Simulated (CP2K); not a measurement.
# HF/3-21G run of H2Te (hydrogen telluride)

What is the vertical singlet–triplet gap of H2Te (hydrogen telluride) at HF/3-21G? 

The calculation is run with CP2K 2026.2.

3 further runs of the same task are left out: 1 that didn't finish, 2 set aside as unsound or not needed.

**1. Starting point**

The species is H2Te (3 atoms), meant as a singlet with charge 0. SMILES: `[TeH2]`. Geometry: relaxed at PBE0-D4/def2-TZVP.

Bond lengths: Te1–H2 1.656 Å, Te1–H3 1.656 Å. Angles: H2–Te1–H3 90.4°.

**2. A single-point energy at HF/3-21G**

Contents of molecule.inp:

```
&GLOBAL
    PROJECT molecule
    RUN_TYPE ENERGY
    PRINT_LEVEL MEDIUM
&END
&FORCE_EVAL
    METHOD Quickstep
    &DFT
        BASIS_SET_FILE_NAME ./3_21g.basis
        POTENTIAL_FILE_NAME POTENTIAL
        CHARGE 0
        MULTIPLICITY 1
        &QS
            METHOD GAPW
            EPS_DEFAULT 1.0E-10
        &END
        &MGRID
            CUTOFF 280
            REL_CUTOFF 50
            NGRIDS 4
        &END
        &POISSON
            PERIODIC NONE
            POISSON_SOLVER MULTIPOLE
        &END
        &SCF
            SCF_GUESS ATOMIC
            EPS_SCF 1.0E-07
            MAX_SCF 100
            ADDED_MOS 5
            &DIAGONALIZATION
                ALGORITHM STANDARD
            &END
            &MIXING
                METHOD DIRECT_P_MIXING
                ALPHA 0.4
            &END
        &END
        &XC
            &XC_FUNCTIONAL NONE
            &END
            &HF
                FRACTION 1
                &SCREENING
                    EPS_SCHWARZ 1.0E-10
                    SCREEN_ON_INITIAL_P F
                &END
                &INTERACTION_POTENTIAL
                    POTENTIAL_TYPE COULOMB
                &END
                &MEMORY
                    MAX_MEMORY 1050
                &END
            &END
        &END
        &PRINT
            &MOMENTS
                PERIODIC F
                REFERENCE COM
                MAX_MOMENT 1
            &END
            &MO ON
                ENERGIES T
                OCCUPATION_NUMBERS T
                NDIGITS 6
                &EACH
                    QS_SCF 0
                &END
                ADD_LAST NUMERIC
            &END
            &LOWDIN ON
            &END
            &HIRSHFELD OFF
            &END
        &END
    &END
    &SUBSYS
        &CELL
            ABC [angstrom] 8.4 8.9 7.8
            PERIODIC NONE
        &END
        &COORD
            Te     0.579000    -0.464000     0.259000
            H      0.251700     1.159200     0.266100
            H     -0.841600    -0.760100    -0.538300
        &END
        &TOPOLOGY
            &CENTER_COORDINATES
            &END
        &END
        &KIND Te
            BASIS_SET 3-21G
            POTENTIAL ALL
            LEBEDEV_GRID 194
            RADIAL_GRID 100
            &POTENTIAL
                10 22 20
                0.50000000 0
            &END
        &END
        &KIND H
            BASIS_SET 3-21G
            POTENTIAL ALL
            LEBEDEV_GRID 194
            RADIAL_GRID 100
        &END
    &END
&END
```

Command:

```sh
$ OMP_NUM_THREADS=1 cp2k.psmp -i molecule.inp -o molecule.out
```

The log of the run, cut to the lines that bear on the results:

```text
CP2K| version string:                                       CP2K version 2026.2
[...]
 GLOBAL| Method name                                                        CP2K
[...]
 GLOBAL| Run type                                                         ENERGY
[...]
 DFT| Spin restricted Kohn-Sham (RKS) calculation                            RKS
 DFT| Multiplicity                                                             1
[...]
 DFT| Charge                                                                   0
[...]
 QS| Method:                                                                GAPW
[...]
 QS| Density cutoff [a.u.]:                                                140.0
[...]
 QS| Relative density cutoff [a.u.]:                                        25.0
[...]
                             - Atoms:                                          3
[...]
                             - Spherical basis functions:                     35
[...]
 Number of electrons:                                                         54
[...]
     1 P_Mix/Diag. 0.40E+00    1.4     0.32638551     -6583.8185065397 -6.58E+03
[...]
    13 DIIS/Diag.  0.63E-07    0.2     0.00000006     -6583.8306723559  5.46E-12
  *** SCF run converged in    13 steps ***
[...]
  Overlap energy of the core charge distribution:               0.00000020706999
  Self energy of the core charge distribution:              -1528.38958183087198
  Core Hamiltonian energy:                                  -5720.98716049158429
  Hartree energy:                                             340.80194897737994
  Exchange-correlation energy:                                  0.00000000000000
  Hartree-Fock Exchange energy:                              -169.37495712348903
[...]
                     Mulliken Population Analysis
 #  Atom  Element  Kind  Atomic population                           Net charge
       1     Te       1         51.774710                              0.225290
       2     H        2          1.114586                             -0.114586
       3     H        2          1.110704                             -0.110704
 # Total charge                             54.000000                  0.000000
[...]
  Dipole moment [Debye]
    X= -0.5557114E+00 Y=  0.3977771E+00 Z= -0.2573724E+00  Total=      0.7302618
 ENERGY| Total FORCE_EVAL ( QS ) energy [hartree]          -6583.830672355922616
[...]
```

Run time: 4.2 s. Hardware: 1 thread of Arm Neoverse V1, shared host; peak memory 0.37 GiB.

**3. The triplet at the same level**

Contents of job.inp:

```
&GLOBAL
 PROJECT job
 RUN_TYPE ENERGY
 PRINT_LEVEL MEDIUM
&END GLOBAL

&FORCE_EVAL
 METHOD Quickstep
 &DFT
  BASIS_SET_FILE_NAME ./3_21g.basis
  POTENTIAL_FILE_NAME POTENTIAL
  MULTIPLICITY 3
  UKS T
  &QS
   METHOD GAPW
   EPS_DEFAULT 1.0E-10
  &END QS
  &MGRID
   CUTOFF 280
   REL_CUTOFF 50
   NGRIDS 4
  &END MGRID
  &POISSON
   PERIODIC NONE
   POISSON_SOLVER MULTIPOLE
  &END POISSON
  &SCF
   SCF_GUESS ATOMIC
   EPS_SCF 1.0E-06
   MAX_SCF 50
   &OT
    MINIMIZER DIIS
    PRECONDITIONER FULL_ALL
   &END OT
   &OUTER_SCF
    EPS_SCF 1.0E-06
    MAX_SCF 8
   &END OUTER_SCF
  &END SCF
  &XC
   &XC_FUNCTIONAL NONE
   &END XC_FUNCTIONAL
   &HF
    FRACTION 1
    &SCREENING
     EPS_SCHWARZ 1.0E-10
    &END SCREENING
    &MEMORY
     MAX_MEMORY 1050
    &END MEMORY
   &END HF
  &END XC
  &PRINT
   &MOMENTS
    PERIODIC F
    REFERENCE COM
    MAX_MOMENT 1
   &END MOMENTS
   &MO_CUBES
    NLUMO 1
    NHOMO -1
    WRITE_CUBE F
   &END MO_CUBES
   &LOWDIN ON
   &END LOWDIN
   &HIRSHFELD OFF
   &END HIRSHFELD
   &MO_MOLDEN ON
    NDIGITS 8
    NLUMO 1
   &END MO_MOLDEN
  &END PRINT
 &END DFT
 &SUBSYS
  &CELL
   ABC 8.4 8.9 7.8
   PERIODIC NONE
  &END CELL
  &COORD
   Te     0.579000    -0.464000     0.259000
   H      0.251700     1.159200     0.266100
   H     -0.841600    -0.760100    -0.538300
  &END COORD
  &TOPOLOGY
   &CENTER_COORDINATES
   &END CENTER_COORDINATES
  &END TOPOLOGY
  &KIND Te
   BASIS_SET 3-21G
   POTENTIAL ALL
   LEBEDEV_GRID 194
   RADIAL_GRID 100
   &POTENTIAL
    10 22 20
    0.50000000 0
   &END POTENTIAL
  &END KIND
  &KIND H
   BASIS_SET 3-21G
   POTENTIAL ALL
   LEBEDEV_GRID 194
   RADIAL_GRID 100
  &END KIND
 &END SUBSYS
&END FORCE_EVAL
```

Command:

```sh
$ OMP_NUM_THREADS=1 cp2k.psmp job.inp > job.out
```

The log of the run, cut to the lines that bear on the results:

```text
CP2K| version string:                                       CP2K version 2026.2
[...]
 GLOBAL| Method name                                                        CP2K
[...]
 GLOBAL| Run type                                                         ENERGY
[...]
 DFT| Spin unrestricted (spin-polarized) Kohn-Sham calculation               UKS
 DFT| Multiplicity                                                             3
[...]
 DFT| Charge                                                                   0
[...]
 QS| Method:                                                                GAPW
[...]
 QS| Density cutoff [a.u.]:                                                140.0
[...]
 QS| Relative density cutoff [a.u.]:                                        25.0
[...]
                             - Atoms:                                          3
[...]
                             - Spherical basis functions:                     35
[...]
 Number of electrons:                                                         28
[...]
     1 OT DIIS     0.15E+00    1.5     0.43801898     -6497.9073703062 -6.50E+03
[...]
    47 OT DIIS     0.15E+00    0.3     0.00000055     -6583.6868935257  1.89E-08
  *** SCF run converged in    47 steps ***
[...]
  Overlap energy of the core charge distribution:               0.00000020706999
  Self energy of the core charge distribution:              -1528.38958183087198
  Core Hamiltonian energy:                                  -5720.78895613797977
  Hartree energy:                                             340.74054802787265
  Exchange-correlation energy:                                  0.00000000000000
  Hartree-Fock Exchange energy:                              -169.40465875251778
[...]
                     Mulliken Population Analysis
 #  Atom  Element  Kind  Atomic population (alpha,beta) Net charge  Spin moment
       1     Te       1        26.492029    25.034367     0.473604     1.457662
       2     H        2         0.753497     0.483604    -0.237101     0.269894
       3     H        2         0.754474     0.482028    -0.236502     0.272445
 # Total charge and spin       28.000000    25.999999     0.000000     2.000001
[...]
  Dipole moment [Debye]
    X= -0.2929570E+00 Y=  0.2110090E+00 Z= -0.1399004E+00  Total=      0.3871960
[...]
 HOMO - LUMO gap [eV] :   10.217100
 ENERGY| Total FORCE_EVAL ( QS ) energy [hartree]          -6583.686893525722553
[...]
```

Run time: 29 s. Hardware: 1 thread of Arm Neoverse V1, shared host; peak memory 0.39 GiB.

**4. Outcome**

At HF/3-21G:

| quantity | value |
| --- | --- |
| singlet: total energy | -6583.83067 Eh |
| singlet: dipole moment | 0.73 D |
| singlet: HOMO energy | -8.76 eV |
| singlet: LUMO energy | 2.85 eV |
| singlet: HOMO–LUMO gap | 11.60 eV |
| triplet: total energy | -6583.68689 Eh |
| triplet: dipole moment | 0.39 D |
| triplet: HOMO energy (highest over α and β) | -4.54 eV |
| triplet: LUMO energy (lowest over α and β) | -0.80 eV |
| triplet: ⟨S²⟩ | 2.018 |
| vertical energy of the triplet above the singlet | 3.912 eV |

What this shows: At this shape the triplet lies 3.91 eV (90 kcal/mol) above the singlet. Relativity is left out (singlet) although the molecule holds a heavy atom. Relativity is left out (triplet) although the molecule holds a heavy atom.
